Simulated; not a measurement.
# C2H4BFSe: the cost of one run

Program: an electronic-structure code, Gaussian basis. Level of theory: the settings change from run to run. These are calculated values, not measurements.

## Step 1: The relaxed structure

The geometry comes from an earlier relaxation with PBE0-D4 in a triple-zeta def2 set; it is a stationary point, not always the lowest conformer.

9 atoms, charge 0, spin multiplicity 1.

Atoms are counted from 1 here; the program's logs count them from 0.

Bond lengths: C1–C2 1.338 Å, C1–H6 1.086 Å, C1–H7 1.085 Å, C2–Se3 1.902 Å, C2–B4 1.543 Å, Se3–H8 1.466 Å, B4–F5 1.324 Å, B4–H9 1.198 Å. Angles: C2–C1–H6 123.8°, C2–C1–H7 119.4°, H6–C1–H7 116.7°, C1–C2–Se3 121.0°, C1–C2–B4 117.8°, Se3–C2–B4 121.2°, C2–Se3–H8 94.6°, C2–B4–F5 121.2°, C2–B4–H9 121.0°, F5–B4–H9 117.8°.

## Step 2: wB97X-V/cc-pVTZ-DK

This run has coordinates scaled by 0.96, a point charge of -1.00 e beside it, the search for lower states set to full.

in.yaml reads:

```yaml
crystal:
  periodic: [false, false, false]
  atoms:
    - {symbol: C, position_ang: [0.540194, 0.895939, 0.955269]}
    - {symbol: C, position_ang: [-0.098146, 0.010482, 0.277458]}
    - {symbol: Se, position_ang: [-1.454143, -0.953711, 1.030546]}
    - {symbol: B, position_ang: [0.302713, -0.201003, -1.133252]}
    - {symbol: F, position_ang: [-0.284766, -1.060198, -1.862497]}
    - {symbol: H, position_ang: [0.337123, 1.121203, 1.952701]}
    - {symbol: H, position_ang: [1.309445, 1.431837, 0.500999]}
    - {symbol: H, position_ang: [-1.724942, -1.697514, -0.133498]}
    - {symbol: H, position_ang: [1.157291, 0.408517, -1.604045]}
basis:
  gaussian: {orbitals: cc-pVTZ-DK, point_charges: [{charge: -1.00, position_ang: [5.645, -0.212, 0.554]}]}
hamiltonian: {xc: {name: wB97X-V}}
scf: {lower_state_search: full}
output: {forces: true}
```

The run is started by

```console
$ dft run in.yaml --threads 4 --pin off --events-out ev --progress --plain --max-ram 10444MiB
```

**Question.** How long does this run take on 4 threads of Arm Neoverse V1, shared host, and how much memory does it need?

About 11 s, with a peak of 0.79 GiB.
